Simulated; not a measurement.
# Sr2Hg: what a guessed cell relaxes into

Where does this trial cell of Sr2Hg go when cell and atoms are let free?

Computed with an electronic-structure code (DFT PBE, scalar-relativistic, plane waves, PAW, unless a step's input says otherwise).

### Step 1. Starting point

It takes space group Fm-3m (No. 225, cubic). Conventional cell: a = 6.700 Å, b = 6.700 Å, c = 6.700 Å, α = 90.00°, β = 90.00°, γ = 90.00°. Around Sr (site symmetry -43m) lie 4 Hg at 2.90 Å. Around Hg (site symmetry m-3m) lie 8 Sr at 2.90 Å.

As a file:

```
Sr Hg
1.0
     0.00000    3.34981    3.34981
     3.34981    0.00000    3.34981
     3.34981    3.34981    0.00000
Sr Hg
2 1
Cartesian
  1.6749 1.6749 1.6749
  5.0247 5.0247 5.0247
  0.0000 0.0000 0.0000
```

A structure generator made this guess: species swapped into a database cell of HoH2 (Fm-3m, No. 225), with Hg on the Ho sites and Sr on the H sites. The dimensions are guesses.

### Step 2. A first look at the guess

input.yaml reads:

```yaml
crystal:
  lattice:
    - [0.0, 3.34980831, 3.34980831]
    - [3.34980831, 0.0, 3.34980831]
    - [3.34980831, 3.34980831, 0.0]
  atoms:
    - { symbol: Sr, position: [0.25, 0.25, 0.25] }
    - { symbol: Sr, position: [0.75, 0.75, 0.75] }
    - { symbol: Hg, position: [0.0, 0.0, 0.0] }
basis:
  ecutwfc: 420
kpoints:
  mp_grid: { grid: [4, 4, 4] }
hamiltonian:
  xc: pbe
scf:
  occupations: { method: gaussian, width: 0.1 }
  lower_state_search: "off"
output:
  forces: true
  stress: true
  eigenvalues: true
```

Run with:

```
$ dft run input.yaml --threads 1 --pin off --max-ram 2048MiB --backend cpu --events-out ev --progress --plain --runs-dir out
```

Log (excerpt; [...] marks lines left out):

```text
Warning: RAYON_NUM_THREADS=1 ignored (pool sized by the plan → 1); use --threads N
[...]
Pseudopotentials: kind: paw
Pseudopotential: Sr, paw, valence charge 10, recommended cutoff 420 eV (normal), Sr.paw
Pseudopotential: Hg, paw, valence charge 20, recommended cutoff 420 eV (normal), Hg.paw
Functional definition: PBE
[...]
Crystal: 3 atoms, lattice volume = 75.178 Å³
Basis set: ecut = 420 eV, 1459 PW (Γ), exchange–correlation on 64×64×64 points (8 copies of the dense FFT grid, shifted against one another)
Bands: 24, of which v1, the nominal top of the filled ones, is band 20 counted from 1 (19 counted from 0)
Symmetry: 48 space group operations
Space group: Fm-3m (ITA 225), of the structure as read, at distance tolerance 4.2e-5 Å
k-points: 8 of 64
[...]
SCF iter   1: F=—  HF=-20899.657477 eV  |F-HF|=—  |Δ(HF+E_count)|=         —  Δρ=1.87e-3  dr2=5.10e-3  ethr=1.77e-3  ⟨swp⟩=8.0  Hψ=1037  notcnv=0
[...]
SCF iter   6: F=-20899.659415 eV  HF=-20899.659415 eV  |F-HF|=1.13e-8  |Δ(HF+E_count)|=   1.58e-7  Δρ=3.48e-6  dr2=1.58e-8  ethr=2.50e-10  ⟨swp⟩=6.9  Hψ=920  notcnv=0
[...]
SCF converged after 6 iterations
Free energy (F): -20899.659415 eV
[...]
E sigma→0 (E₀):  -20899.640639 eV
Entropy (-TS):   -0.037553 eV (-12.518 meV/atom)
Fermi energy:    13.479115 eV
[...]
--- Forces (eV/Å), atoms counted from 1 ---
  atom   1  Sr    -0.00000000     0.00000000    -0.00000000
  atom   2  Sr    -0.00000000     0.00000000     0.00000000
  atom   3  Hg    -0.00000000     0.00000000    -0.00000000
[...]
--- Stress (GPa, compression-positive) ---
       29.682504      -0.000000      -0.000000
       -0.000000      29.682504       0.000000
        0.000000      -0.000000      29.682504
  P = ⅓ Tr σ = 29.6825 GPa (296.825 kbar)
--- Band table (eV; the first three rows and the last of 8) ---
  k-point 0: bands = ["-103.1065", "-51.5236", "-51.5236", "-51.5236", "-22.1380", "-21.8313", "-4.6361", "-4.6361", "-4.6361", "-3.8188", "-3.8188", "-3.8188", "4.8747", "4.8747", "5.1663", "5.1663", "5.1663", "6.2840", "12.1855", "12.1855", "12.1855", "14.6546", "14.6546", "16.0486"]
[...]
```

Run time: 0.92 s. Hardware: 1 thread of Arm Neoverse V2, shared host; peak memory 0.29 GiB.

The probe gives pressure 29.7 GPa, largest force 0.00 eV/Å, gap on this mesh none (metal). A guess like this is first relaxed loosely on the coarse mesh.

### Step 3. Rough relaxation on the coarse mesh

input.yaml, as its differences from that of step 2:

```diff
@@ -22 +22,6 @@
   eigenvalues: true
+relax:
+  adjacent_minimum: "off"
+  f_tol: 0.04
+  max_steps: 70
+  cell: { stress_tol: 0.4 }
```

Run with:

```
$ dft run input.yaml --threads 1 --pin off --max-ram 2048MiB --backend cpu --events-out ev --progress --plain --runs-dir out
```

Log:

```text
Warning: RAYON_NUM_THREADS=1 ignored (pool sized by the plan → 1); use --threads N
Engine: dft, aarch64-unknown-linux-gnu
[... 4 set-up lines as earlier in the session ...]
  parameter kappa = 0.804
  parameter beta = 0.06672455060314922
  exchange = pbe_x(kappa = kappa, mu = beta*pi^2/3)
  correlation = pbe_c(beta = beta)
Crystal: 3 atoms, lattice volume = 75.178 Å³
Basis set: ecut = 420 eV, 1459 PW (Γ), exchange–correlation on 64×64×64 points (8 copies of the dense FFT grid, shifted against one another)
Bands: 24, of which v1, the nominal top of the filled ones, is band 20 counted from 1 (19 counted from 0)
[... 2 set-up lines as earlier in the session ...]
k-points: 8 of 64
Non-local potential: Sr, projectors of the file, l = 0: 3, l = 1: 2, l = 2: 2
Non-local potential: Hg, projectors of the file, l = 0: 3, l = 1: 2, l = 2: 2, l = 3: 1
PAW form: soft (Blöchl's): semilocal exchange-correlation on the pseudo side does not see the compensation charge
PAW one-centre angular grid: Sr, 110 points (default); XC on 64 Gauss nodes
PAW one-centre angular grid: Hg, 590 points (default); XC on 64 Gauss nodes
Initial density: superposition of atomic densities (neutral atoms: chi_scale 0, normalization atom), corrected by the library's trained network
Initial wavefunctions: pseudopotential atomic-orbital guess
Functional: x = pbe(κ = 0.804, μ = 0.2195149727645171), c = pbe(β = 0.06672455060314922)
SCF iter   1: F=—  HF=-20899.657476 eV  |F-HF|=—  |Δ(HF+E_count)|=         —  Δρ=1.87e-3  dr2=5.10e-3  ethr=1.77e-3  ⟨swp⟩=8.0  Hψ=1037  notcnv=0
preconditioner: auto → none  [insulator: Δε(μ)=0.105 eV  Ē_g=12.948 eV  σ=0.100 eV  W_gap=0.51  n_scr=14 (ndim 8)  ℏωp=22.7 eV  f_vac=0.000  D(μ)=7.54/eV (n_scr^D=112)  ε∞_Penn≈4.1]
SCF iter   2: F=—  HF=-20899.660028 eV  |F-HF|=—  |Δ(HF+E_count)|=   2.55e-3  Δρ=1.52e-3  dr2=2.21e-3  ethr=1.27e-5  ⟨swp⟩=2.9  Hψ=410  notcnv=0
SCF iter   3: F=—  HF=-20899.659391 eV  |F-HF|=—  |Δ(HF+E_count)|=   6.38e-4  Δρ=4.86e-4  dr2=6.28e-5  ethr=5.52e-6  ⟨swp⟩=2.0  Hψ=259  notcnv=0
SCF iter   4: F=—  HF=-20899.659415 eV  |F-HF|=—  |Δ(HF+E_count)|=   2.42e-5  Δρ=1.55e-4  dr2=1.51e-5  ethr=1.57e-7  ⟨swp⟩=2.1  Hψ=278  notcnv=0
SCF iter   5: F=—  HF=-20899.659415 eV  |F-HF|=—  |Δ(HF+E_count)|=   7.67e-8  Δρ=1.89e-5  dr2=1.21e-7  ethr=3.76e-8  ⟨swp⟩=2.0  Hψ=259  notcnv=0
SCF iter   6: F=-20899.659415 eV  HF=-20899.659415 eV  |F-HF|=1.13e-8  |Δ(HF+E_count)|=   1.59e-7  Δρ=3.48e-6  dr2=1.58e-8  ethr=2.50e-10  ⟨swp⟩=6.9  Hψ=920  notcnv=0
SCF 1 converged in 6 iterations: F = -20899.659415 eV  dr2 = 1.58e-8
relax step   1: F+E_penalty+E_count = -20899.65941520 eV  Δ(F+E_penalty+E_count) = +0.000e0 eV  max|allowed force component| = 9.252e-18 eV/Å  Δτ_max = 0.0000 Å  P = +29.683 GPa  Ω = 75.178 Å³  (6 SCF iters, dr2 threshold 1.00e-7 eV, accepted)
Crystal: 3 atoms, lattice volume = 86.717 Å³
Basis set: ecut = 420 eV, 1687 PW (Γ), exchange–correlation on 64×64×64 points (8 copies of the dense FFT grid, shifted against one another)
Initial density: handed on by an earlier stage of this run
Initial wavefunctions: those handed on with the density
iter 1 solved again at ethr=7.63e-4 eV; its pass at ethr=3.10e-3 eV (dr2=3.05e-1 eV) is discarded
SCF iter   1: F=—  HF=-20901.392441 eV  |F-HF|=—  |Δ(HF+E_count)|=         —  Δρ=1.24e-2  dr2=3.09e-1  ethr=7.63e-4  ⟨swp⟩=1.0  Hψ=1168  notcnv=0
preconditioner: auto → Kerker (q_TF=auto, 2.398 Å⁻¹)  [metal: Δε(μ)=0.107 eV  Ē_g=12.861 eV  σ=0.100 eV  W_gap=0.47  n_scr=14 (ndim 8)  ℏωp=21.1 eV  f_vac=0.000  D(μ)=4.44/eV (n_scr^D=50)]
SCF iter   2: F=—  HF=-20901.320262 eV  |F-HF|=—  |Δ(HF+E_count)|=   7.22e-2  Δρ=6.22e-3  dr2=7.85e-2  ethr=7.63e-4  ⟨swp⟩=2.0  Hψ=277  notcnv=0
preconditioner: auto → none  [insulator: Δε(μ)=0.118 eV  Ē_g=12.736 eV  σ=0.100 eV  W_gap=0.53  n_scr=14 (ndim 8)  ℏωp=21.1 eV  f_vac=0.000  D(μ)=4.65/eV (n_scr^D=58)  ε∞_Penn≈3.7]
SCF iter   3: F=—  HF=-20901.297287 eV  |F-HF|=—  |Δ(HF+E_count)|=   2.30e-2  Δρ=1.23e-3  dr2=2.81e-3  ethr=1.96e-4  ⟨swp⟩=2.5  Hψ=320  notcnv=0
SCF iter   4: F=—  HF=-20901.297205 eV  |F-HF|=—  |Δ(HF+E_count)|=   8.21e-5  Δρ=4.29e-4  dr2=9.26e-5  ethr=7.02e-6  ⟨swp⟩=2.0  Hψ=235  notcnv=0
SCF iter   5: F=—  HF=-20901.297288 eV  |F-HF|=—  |Δ(HF+E_count)|=   8.28e-5  Δρ=6.71e-5  dr2=2.38e-6  ethr=2.31e-7  ⟨swp⟩=2.0  Hψ=346  notcnv=0
SCF iter   6: F=-20901.297289 eV  HF=-20901.297289 eV  |F-HF|=1.82e-7  |Δ(HF+E_count)|=   1.80e-6  Δρ=1.78e-5  dr2=2.99e-7  ethr=7.50e-10  ⟨swp⟩=7.5  Hψ=954  notcnv=0
SCF 2 converged in 6 iterations: F = -20901.297289 eV  dr2 = 2.99e-7
relax step   2: F+E_penalty+E_count = -20901.29728923 eV  Δ(F+E_penalty+E_count) = -1.638e0 eV  max|allowed force component| = 1.619e-16 eV/Å  Δτ_max = 0.0000 Å  P = +16.803 GPa  Ω = 86.717 Å³  energy of the carried Pulay correction = -1.508e-3 eV  (6 SCF iters, dr2 threshold 3.00e-7 eV, accepted)
Crystal: 3 atoms, lattice volume = 99.381 Å³
Basis set: ecut = 420 eV, 1917 PW (Γ), exchange–correlation on 64×64×64 points (8 copies of the dense FFT grid, shifted against one another)
iter 1 solved again at ethr=6.55e-4 eV; its pass at ethr=3.10e-3 eV (dr2=2.62e-1 eV) is discarded
SCF iter   1: F=—  HF=-20902.329640 eV  |F-HF|=—  |Δ(HF+E_count)|=         —  Δρ=1.06e-2  dr2=2.69e-1  ethr=6.55e-4  ⟨swp⟩=1.0  Hψ=1101  notcnv=0
preconditioner: auto → none  [insulator: Δε(μ)=0.292 eV  Ē_g=12.658 eV  σ=0.100 eV  W_gap=0.77  n_scr=14 (ndim 8)  ℏωp=19.7 eV  f_vac=0.000  D(μ)=2.48/eV (n_scr^D=14)  ε∞_Penn≈3.4]
SCF iter   2: F=—  HF=-20902.262841 eV  |F-HF|=—  |Δ(HF+E_count)|=   6.68e-2  Δρ=8.03e-3  dr2=7.37e-2  ethr=6.55e-4  ⟨swp⟩=2.9  Hψ=302  notcnv=0
SCF iter   3: F=—  HF=-20902.242993 eV  |F-HF|=—  |Δ(HF+E_count)|=   1.98e-2  Δρ=1.99e-3  dr2=2.28e-3  ethr=1.84e-4  ⟨swp⟩=2.0  Hψ=315  notcnv=0
SCF iter   4: F=—  HF=-20902.242907 eV  |F-HF|=—  |Δ(HF+E_count)|=   8.60e-5  Δρ=3.42e-4  dr2=7.81e-5  ethr=5.69e-6  ⟨swp⟩=2.9  Hψ=335  notcnv=0
SCF iter   5: F=—  HF=-20902.242921 eV  |F-HF|=—  |Δ(HF+E_count)|=   1.39e-5  Δρ=5.84e-5  dr2=2.45e-6  ethr=1.95e-7  ⟨swp⟩=2.1  Hψ=343  notcnv=0
SCF iter   6: F=-20902.242923 eV  HF=-20902.242923 eV  |F-HF|=2.05e-8  |Δ(HF+E_count)|=   1.95e-6  Δρ=7.66e-6  dr2=6.76e-8  ethr=7.50e-10  ⟨swp⟩=7.4  Hψ=893  notcnv=0
SCF 3 converged in 6 iterations: F = -20902.242923 eV  dr2 = 6.76e-8
relax step   3: F+E_penalty+E_count = -20902.24292316 eV  Δ(F+E_penalty+E_count) = -9.456e-1 eV  max|allowed force component| = 1.480e-16 eV/Å  Δτ_max = 0.0000 Å  P = +7.920 GPa  Ω = 99.381 Å³  energy of the carried Pulay correction = -2.935e-3 eV  (6 SCF iters, dr2 threshold 3.00e-7 eV, accepted)
[... 12 lines left out ...]
relax step   4: F+E_penalty+E_count = -20902.65476943 eV  Δ(F+E_penalty+E_count) = -4.118e-1 eV  max|allowed force component| = 3.084e-17 eV/Å  Δτ_max = 0.0000 Å  P = +2.099 GPa  Ω = 113.221 Å³  energy of the carried Pulay correction = -4.280e-3 eV  (6 SCF iters, dr2 threshold 3.00e-7 eV, accepted)
[... 11 lines left out ...]
relax step   5: F+E_penalty+E_count = -20902.69041492 eV  Δ(F+E_penalty+E_count) = -3.565e-2 eV  max|allowed force component| = 6.322e-17 eV/Å  Δτ_max = 0.0000 Å  P = -0.749 GPa  Ω = 122.298 Å³  energy of the carried Pulay correction = -5.063e-3 eV  (6 SCF iters, dr2 threshold 3.00e-7 eV, accepted)
[... 10 lines left out ...]
relax step   6: F+E_penalty+E_count = -20902.69649511 eV  Δ(F+E_penalty+E_count) = -6.080e-3 eV  max|allowed force component| = 5.860e-17 eV/Å  Δτ_max = 0.0000 Å  P = +0.008 GPa  Ω = 119.773 Å³  energy of the carried Pulay correction = -4.852e-3 eV  (5 SCF iters, dr2 threshold 3.00e-7 eV, accepted)
[... 11 lines left out ...]
relax step   7: F+E_penalty+E_count = -20902.78246046 eV  Δ(F+E_penalty+E_count) = -8.597e-2 eV  max|allowed force component| = 7.401e-17 eV/Å  Δτ_max = 0.0000 Å  P = +1.312 GPa  Ω = 119.773 Å³  stress off target by 1.31e0 GPa  SCF on the basis re-selected at this cell (its energy is not comparable with the rows above)  (6 SCF iters)
[... 12 lines left out ...]
relax step   8: F+E_penalty+E_count = -20902.80621050 eV  Δ(F+E_penalty+E_count) = -2.375e-2 eV  max|allowed force component| = 7.401e-17 eV/Å  Δτ_max = 0.0000 Å  P = +0.493 GPa  Ω = 124.112 Å³  energy of the carried Pulay correction = -3.744e-4 eV  (6 SCF iters, dr2 threshold 3.00e-7 eV, accepted)
[... 11 lines left out ...]
relax step   9: F+E_penalty+E_count = -20902.81044456 eV  Δ(F+E_penalty+E_count) = -4.234e-3 eV  max|allowed force component| = 4.934e-17 eV/Å  Δτ_max = 0.0000 Å  P = +0.063 GPa  Ω = 126.739 Å³  energy of the carried Pulay correction = -6.298e-4 eV  (6 SCF iters, dr2 threshold 3.00e-7 eV, accepted)
iter 1 solved again at ethr=3.34e-7 eV; its pass at ethr=3.10e-3 eV (dr2=1.33e-4 eV) is discarded
SCF iter   1: F=—  HF=-20902.810397 eV  |F-HF|=—  |Δ(HF+E_count)|=         —  Δρ=1.87e-4  dr2=2.01e-6  ethr=3.34e-7  ⟨swp⟩=3.9  Hψ=1572  notcnv=0
preconditioner: auto → Resta (q_TF=auto, 2.251 Å⁻¹)  ε∞=5.0  [insulator: Δε(μ)=0.120 eV  Ē_g=6.621 eV  σ=0.100 eV  W_gap=0.60  n_scr=26 (ndim 8)  ℏωp=13.2 eV  f_vac=0.000  D(μ)=3.63/eV (n_scr^D=26)  ε∞_Penn≈5.0]
SCF iter   2: F=—  HF=-20902.810848 eV  |F-HF|=—  |Δ(HF+E_count)|=   4.50e-4  Δρ=9.42e-5  dr2=4.37e-7  ethr=5.02e-9  ⟨swp⟩=2.0  Hψ=345  notcnv=0
SCF iter   3: F=—  HF=-20902.810997 eV  |F-HF|=—  |Δ(HF+E_count)|=   1.49e-4  Δρ=1.16e-5  dr2=2.00e-8  ethr=1.09e-9  ⟨swp⟩=2.6  Hψ=321  notcnv=0
SCF iter   4: F=-20902.810999 eV  HF=-20902.810999 eV  |F-HF|=4.29e-10  |Δ(HF+E_count)|=   2.08e-6  Δρ=7.73e-7  dr2=1.24e-9  ethr=4.80e-12  ⟨swp⟩=5.4  Hψ=1031  notcnv=0
SCF 10 converged in 4 iterations: F = -20902.810999 eV  dr2 = 1.24e-9
relax step  10: F+E_penalty+E_count = -20902.81099872 eV  Δ(F+E_penalty+E_count) = -5.542e-4 eV  max|allowed force component| = 8.327e-17 eV/Å  Δτ_max = 0.0000 Å  P = +0.057 GPa  Ω = 126.739 Å³  stress off target by 5.73e-2 GPa  SCF on the basis re-selected at this cell (its energy is not comparable with the rows above)  (4 SCF iters)
basis re-selected at this cell: Δ(F+E_penalty+E_count) = -5.542e-4 eV, ΔP = -0.005 GPa vs the last step (what re-selecting the basis moved, of the pressure what is left beyond the Pulay correction that the steps carried, after the strain that the cell walked since its last selection, with what the two solves' SCF thresholds leave and, on support functions, any second-order correction that the steps lacked; it is no measure of the basis error at this ecutwfc). This SCF's stress stands 5.73e-2 GPa from its target on what of the cell is left free (relax.cell.stress_tol is 4.00e-1 GPa) and its largest allowed force component is 8.33e-17 eV/Å (relax.f_tol is 4.00e-2 eV/Å): within both
SCF converged after 4 iterations
Free energy (F): -20902.810999 eV
Harris-Foulkes:  -20902.810999 eV  (|F-HF|=4.29e-10)
Internal energy: -20902.792847 eV  (E = F + TS)
E sigma→0 (E₀):  -20902.801923 eV
Entropy (-TS):   -0.018152 eV (-6.051 meV/atom)
Fermi energy:    7.177554 eV
--- Per-component energies (eV) ---
  E_band       = -779.532195
  E_kinetic    = 1089.164582
  E_local      = -5380.038850  (includes V_loc(G=0)·N_el)
  E_nonlocal   = 475.172240
  E_hartree    = 2070.807298
  E_xc         = -565.214494
  E_vxc        = -583.888273  (∫ρ·V_xc dr)
  E_paw        = -15332.648902  (= ΣΔE_a)
  E_vpaw       = -521.557477  (= ΣTr[D̂ρ^β])
  E_aug_tail   = 0.000926  (compensation charges beyond the density's cutoff)
  E_ewald      = -3260.035646
  E_smearing   = -0.018152  (= −TS)
  E_closure    = 0.000000  (closes the sum)
  Σ components = -20902.810999   (vs F -20902.810999, Δ=0.00e0)
--- Forces (eV/Å), atoms counted from 1 ---
  atom   1  Sr     0.00000000     0.00000000     0.00000000
  atom   2  Sr     0.00000000     0.00000000    -0.00000000
  atom   3  Hg     0.00000000    -0.00000000    -0.00000000
  max |Σ_I F_I| component: 2.78e-17 eV/Å
--- Stress (GPa, compression-positive) ---
        0.057254       0.000000       0.000000
        0.000000       0.057254       0.000000
        0.000000       0.000000       0.057254
  P = ⅓ Tr σ = 0.0573 GPa (0.573 kbar)
--- Band table (eV; the first three rows and the last of 8) ---
  k-point 0: bands = ["-108.2693", "-56.6770", "-56.6770", "-56.6770", "-29.2143", "-29.1791", "-11.2854", "-11.2854", "-11.2854", "-11.1229", "-11.1229", "-11.1229", "-0.0804", "-0.0804", "-0.0804", "-0.0447", "-0.0447", "1.3320", "6.8740", "6.8740", "6.8740", "8.3204", "8.3432", "8.3432"]
  k-point 1: bands = ["-108.2693", "-56.6771", "-56.6771", "-56.6770", "-29.2090", "-29.1842", "-11.2651", "-11.2628", "-11.2628", "-11.1547", "-11.1479", "-11.1479", "-0.1039", "-0.0850", "-0.0850", "-0.0384", "-0.0384", "1.6852", "5.9149", "7.1266", "7.1266", "8.5238", "8.5238", "9.7230"]
  k-point 2: bands = ["-108.2693", "-56.6771", "-56.6771", "-56.6771", "-29.1965", "-29.1964", "-11.2201", "-11.2111", "-11.2072", "-11.2072", "-11.2058", "-11.2058", "-0.1293", "-0.0897", "-0.0897", "-0.0320", "-0.0320", "2.1268", "5.3467", "7.4207", "7.4207", "8.9601", "8.9601", "9.1660"]
  k-point 7: bands = ["-108.2693", "-56.6771", "-56.6771", "-56.6771", "-29.1964", "-29.1964", "-11.3297", "-11.3213", "-11.2082", "-11.2082", "-11.0975", "-11.0940", "-0.1202", "-0.1202", "-0.0917", "-0.0378", "-0.0211", "2.3692", "6.0546", "6.0546", "7.0210", "8.1119", "9.0049", "9.0049"]
--- Relaxed structure (8 steps of the walk, 8 accepted, 2 SCFs on fresh bases) ---
  F+E_penalty+E_count = -20902.81099872 eV   max|allowed force component| = 8.327e-17 eV/Å   (the final SCF, on the basis selected at the relaxed cell)
  cell:  # Å, volume = 126.7386 Å³
    - [-1.4012274563039446e-33, 3.986816946077236, 3.986816946077236]
    - [3.986816946077236, 4.522144151771409e-34, 3.986816946077236]
    - [3.986816946077236, 3.986816946077236, -4.904295581662001e-34]
  atoms:
    - { symbol: Sr, position: [0.25000000000000006, 0.25000000000000006, 0.25000000000000006] }
    - { symbol: Sr, position: [0.75, 0.75, 0.75] }
    - { symbol: Hg, position: [-1.8565685565304648e-35, -5.929041519242446e-35, 2.533317740039955e-34] }
```

It took 11 s on 1 thread of Arm Neoverse V2, shared host; peak memory 0.35 GiB.

Step by step:

```csv
step,E - E(step 1) (eV/cell),largest force component (eV/Å),pressure (GPa),volume (Å³)
1,0.0000,0.0000,29.68,75.18
2,-1.6379,0.0000,16.80,86.72
3,-2.5835,0.0000,7.92,99.38
4,-2.9954,0.0000,2.10,113.22
5,-3.0310,0.0000,-0.75,122.30
6,-3.0371,0.0000,0.01,119.77
7,-3.1230,0.0000,1.31,119.77
8,-3.1468,0.0000,0.49,124.11
9,-3.1510,0.0000,0.06,126.74
10,-3.1516,0.0000,0.06,126.74
```

Step 1 is the start. Steps 7, 10 each repeat the geometry before them on a plane-wave basis chosen anew, so the energy can jump there without any move.

Lengths and angles in the start's conventional setting:

|  | before | after | change |
| --- | --- | --- | --- |
| a (Å) | 6.700 | 7.974 | +19.0 % |
| b (Å) | 6.700 | 7.974 | +19.0 % |
| c (Å) | 6.700 | 7.974 | +19.0 % |
| volume (Å³/atom) | 25.06 | 42.25 | +68.6 % |
| shortest distance (Å) | 2.901 | 3.453 | +19.0 % |
| space group (0.01 Å) | Fm-3m | Fm-3m | same |

Forces and stress were held to the start's 48 operations: a distortion of lower symmetry was not tested.

(Part 1 of 2 ends here.)
